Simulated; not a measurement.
# CTeS (SMILES S=C=[Te]): CCSDTQ/STO-3G

Aim: the energy change on altering one bond length of CTeS at CCSDTQ/STO-3G, from 2 runs. 

Program for the calculation: unnamed code.

75 further runs of the same task are left out: 22 that didn't finish, 53 set aside as unsound or not needed.

### 1 The structure to begin with

CTeS: 3 atoms, total charge 0, spin state singlet. SMILES: `S=C=[Te]`. Geometry: a GFN2-xTB relaxation, a rough one for these elements and not checked as a minimum.

Bond lengths: S1–C2 1.552 Å, C2–Te3 1.904 Å. Angles: S1–C2–Te3 179.9°.

### 2 The energy at CCSDTQ/STO-3G

The input, in.yaml:

```yaml
crystal:
  periodic: [false, false, false]
  atoms:
    - {symbol: S, position_ang: [1.302860, 0.681650, 0.790390]}
    - {symbol: C, position_ang: [0.092070, 0.046960, 0.055760]}
    - {symbol: Te, position_ang: [-1.394930, -0.728610, -0.846150]}
basis:
  gaussian: {orbitals: STO-3G}
correlation: {method: ccsdtq, frozen_orbitals: {C: 1, S: 5, Te: 18}}
accuracy: high
scf: {omitted_lower_state_checks: [cluster_reference, increment]}
```

Launch:

```console
$ dft run in.yaml --threads 1 --pin off --max-ram 2610MiB --events-out events.jsonl --progress --plain --runs-dir runs
```

What it wrote:

```text
Warning: RAYON_NUM_THREADS=1 ignored (pool sized by the plan → 1); use --threads N
Functional definition: HF
  name "HF"
  exchange = exact_x
  correlation = 0
these checks for a lower state are left out or cut short: cluster_reference, increment
592 factors; integrals over basis functions are off by at most 4.5e-9 eV
mean field evaluation 1: about -189868.7345 eV, gradient 3.2e1 eV
mean field evaluation 2: about -189868.7703 eV, gradient 3.2e1 eV
mean field evaluation 4: about -189872.1723 eV, gradient 1.3e0 eV
mean field evaluation 8: about -189872.1804 eV, gradient 2.5e-2 eV
mean field -189872.18043850 eV, -6977.6739311287 hartree, gradient 3.2e-8 eV, S^2 0.000000; 0 other end points of the search recorded, 0 dependent functions left out
24 core orbitals not correlated: weight in the atoms' cores, before any rotation towards them, 1.000 or more for the frozen orbitals, at most 0.000 for the correlated occupied ones
reference -189872.18043850 eV, -6977.6739311287 hartree; 13, 13 occupied and 4, 4 virtual orbitals, 592 factors
second order -4.57439341 eV of doubles, -0.00000000 eV of singles
cycle   1  -3.97715594 eV  change    6.0e-1 eV  update   1.6e-1
cycle   2  -4.46137483 eV  change   -4.8e-1 eV  update   1.3e-1
cycle   3  -4.66752440 eV  change   -2.1e-1 eV  update   3.3e-2
cycle   4  -4.72767252 eV  change   -6.0e-2 eV  update   2.1e-2
cycle   5  -4.73572509 eV  change   -8.1e-3 eV  update   9.0e-3
cycle   6  -4.74221664 eV  change   -6.5e-3 eV  update   4.4e-3
cycle   7  -4.75003605 eV  change   -7.8e-3 eV  update   2.2e-3
cycle   8  -4.74863719 eV  change    1.4e-3 eV  update   1.1e-3
cycle   9  -4.74846859 eV  change    1.7e-4 eV  update   3.2e-4
cycle  10  -4.74904662 eV  change   -5.8e-4 eV  update   1.5e-4
cycle  11  -4.74883539 eV  change    2.1e-4 eV  update   1.1e-4
cycle  12  -4.74875444 eV  change    8.1e-5 eV  update   3.4e-5
cycle  13  -4.74875712 eV  change   -2.7e-6 eV  update   1.8e-5
cycle  14  -4.74876994 eV  change   -1.3e-5 eV  update   4.4e-6
cycle  15  -4.74876898 eV  change    9.5e-7 eV  update   2.4e-6
cycle  16  -4.74876793 eV  change    1.0e-6 eV  update   8.1e-7
cycle  17  -4.74876832 eV  change   -3.8e-7 eV  update   3.1e-7
cycle  18  -4.74876830 eV  change    1.2e-8 eV  update   1.1e-7
cycle  19  -4.74876822 eV  change    8.5e-8 eV  update   5.9e-8
cycle  20  -4.74876821 eV  change    3.6e-9 eV  update   3.9e-8
cycle  21  -4.74876821 eV  change    9.2e-9 eV  update   3.0e-8
cycle  22  -4.74876824 eV  change   -3.2e-8 eV  update   1.2e-8
cycle  23  -4.74876825 eV  change   -1.2e-8 eV  update   5.9e-9
cycle  24  -4.74876825 eV  change   -5.3e-9 eV  update   2.4e-9
cycle  25  -4.74876825 eV  change  -6.9e-10 eV  update   1.1e-9
Total energy: -189876.92920676 eV, -6977.8484451432 hartree
Checks for a lower state left out: cluster_reference, increment
```

Wall time 54 s (1 thread of Arm Neoverse V1, shared host); peak memory 1.4 GiB.

### 3 The distorted shape at the same level

The input, in.yaml:

```yaml
basis:
  gaussian: {orbitals: STO-3G}
crystal:
  periodic: [false, false, false]
  atoms:
    - {symbol: S, position_ang: [1.605536, 0.840311, 0.974034]}
    - {symbol: C, position_ang: [0.092070, 0.046960, 0.055760]}
    - {symbol: Te, position_ang: [-1.394930, -0.728610, -0.846150]}
correlation: {method: ccsdtq, frozen_orbitals: {C: 1, S: 5, Te: 18}}
accuracy: high
scf: {omitted_lower_state_checks: [cluster_reference, increment]}
```

Launch:

```console
$ dft run in.yaml --threads 1 --pin off --max-ram 2610MiB --events-out events.jsonl --progress --plain --runs-dir runs
```

What it wrote:

```text
Warning: RAYON_NUM_THREADS=1 ignored (pool sized by the plan → 1); use --threads N
[... 4 set-up lines as earlier in the session ...]
these checks for a lower state are left out or cut short: cluster_reference, increment
590 factors; integrals over basis functions are off by at most 5.6e-9 eV
mean field evaluation 1: about -189862.5057 eV, gradient 4.2e1 eV
mean field evaluation 2: about -189862.5388 eV, gradient 4.2e1 eV
mean field evaluation 4: about -189868.7049 eV, gradient 5.7e0 eV
mean field evaluation 8: about -189868.9161 eV, gradient 4.1e-2 eV
mean field evaluation 16: about -189855.3285 eV, gradient 3.8e1 eV
mean field evaluation 32: about -189861.4444 eV, gradient 4.6e-9 eV
mean field evaluation 64: about -189868.9118 eV, gradient 1.4e-8 eV
mean field -189868.91176069 eV, -6977.5538094347 hartree, gradient 1.4e-8 eV, S^2 0.000000; 6 other end points of the search recorded, 0 dependent functions left out; unrestricted orbitals would lower it
24 core orbitals not correlated: weight in the atoms' cores, before any rotation towards them, 1.000 or more for the frozen orbitals, at most 0.000 for the correlated occupied ones
reference -189868.91176069 eV, -6977.5538094347 hartree; 13, 13 occupied and 4, 4 virtual orbitals, 590 factors
second order -5.25444135 eV of doubles, -0.00000000 eV of singles
cycle   1  -4.08368194 eV  change     1.2e0 eV  update   3.0e-1
cycle   2  -5.11946823 eV  change    -1.0e0 eV  update   3.2e-1
cycle   3  -5.40760044 eV  change   -2.9e-1 eV  update   9.3e-2
cycle   4  -5.70144812 eV  change   -2.9e-1 eV  update   6.1e-2
cycle   5  -5.74758889 eV  change   -4.6e-2 eV  update   2.7e-2
cycle   6  -5.74767653 eV  change   -8.8e-5 eV  update   1.6e-2
cycle   7  -5.79099297 eV  change   -4.3e-2 eV  update   1.4e-2
cycle   8  -5.78776621 eV  change    3.2e-3 eV  update   5.7e-3
cycle   9  -5.79566969 eV  change   -7.9e-3 eV  update   4.9e-3
cycle  10  -5.79843976 eV  change   -2.8e-3 eV  update   2.4e-3
cycle  11  -5.79993664 eV  change   -1.5e-3 eV  update   1.1e-3
cycle  12  -5.80062866 eV  change   -6.9e-4 eV  update   6.6e-4
cycle  13  -5.80058693 eV  change    4.2e-5 eV  update   4.1e-4
cycle  14  -5.80049843 eV  change    8.9e-5 eV  update   1.4e-4
cycle  15  -5.80038256 eV  change    1.2e-4 eV  update   1.1e-4
cycle  16  -5.80032177 eV  change    6.1e-5 eV  update   5.5e-5
cycle  17  -5.80032408 eV  change   -2.3e-6 eV  update   1.5e-5
cycle  18  -5.80031897 eV  change    5.1e-6 eV  update   1.2e-5
cycle  19  -5.80031123 eV  change    7.7e-6 eV  update   4.4e-6
cycle  20  -5.80031334 eV  change   -2.1e-6 eV  update   2.0e-6
cycle  21  -5.80031179 eV  change    1.5e-6 eV  update   1.2e-6
cycle  22  -5.80031051 eV  change    1.3e-6 eV  update   6.4e-7
cycle  23  -5.80030951 eV  change    1.0e-6 eV  update   3.2e-7
cycle  24  -5.80030953 eV  change   -2.4e-8 eV  update   2.0e-7
cycle  25  -5.80030954 eV  change   -3.4e-9 eV  update   8.8e-8
cycle  26  -5.80030946 eV  change    7.9e-8 eV  update   6.0e-8
cycle  27  -5.80030946 eV  change  -4.3e-10 eV  update   2.6e-8
cycle  28  -5.80030945 eV  change    7.7e-9 eV  update   1.8e-8
cycle  29  -5.80030943 eV  change    1.4e-8 eV  update   1.2e-8
cycle  30  -5.80030942 eV  change    1.2e-8 eV  update   5.8e-9
cycle  31  -5.80030942 eV  change  -9.0e-10 eV  update   4.2e-9
cycle  32  -5.80030942 eV  change    1.9e-9 eV  update   3.6e-9
cycle  33  -5.80030942 eV  change    1.4e-9 eV  update   1.3e-9
cycle  34  -5.80030942 eV  change   5.1e-10 eV  update  4.5e-10
Total energy: -189874.71207011 eV, -6977.7669668743 hartree
Checks for a lower state left out: cluster_reference, increment
```

Wall time 61 s (1 thread of Arm Neoverse V1, shared host); peak memory 1.4 GiB.

### 4 Outcome

At CCSDTQ/STO-3G, 24 core orbitals frozen:

| quantity | value |
| --- | --- |
| first shape: total energy | -6977.84845 Eh |
| first shape: correlation energy (24 core orbitals frozen) | -174.5 mEh |
| first shape: T1 diagnostic | 0.015 |
| distorted shape: total energy | -6977.76697 Eh |
| distorted shape: correlation energy (24 core orbitals frozen) | -213.2 mEh |
| distorted shape: T1 diagnostic | 0.041 |
| energy change with the S1–C2 bond stretched from 1.552 to 1.940 Å | 2.217 eV |

What this shows: With the S1–C2 bond stretched from 1.552 to 1.940 Å the energy rises by 2.22 eV (214 kJ/mol). The first shape isn't relaxed at this level, so the change isn't measured from a minimum. The minimal basis adds a large error of its own. Relativity is left out (first shape) although the molecule holds a heavy atom. The restricted solution (distorted shape) is unstable to spin breaking: an unrestricted one lies lower. Relativity is left out (distorted shape) although the molecule holds a heavy atom.
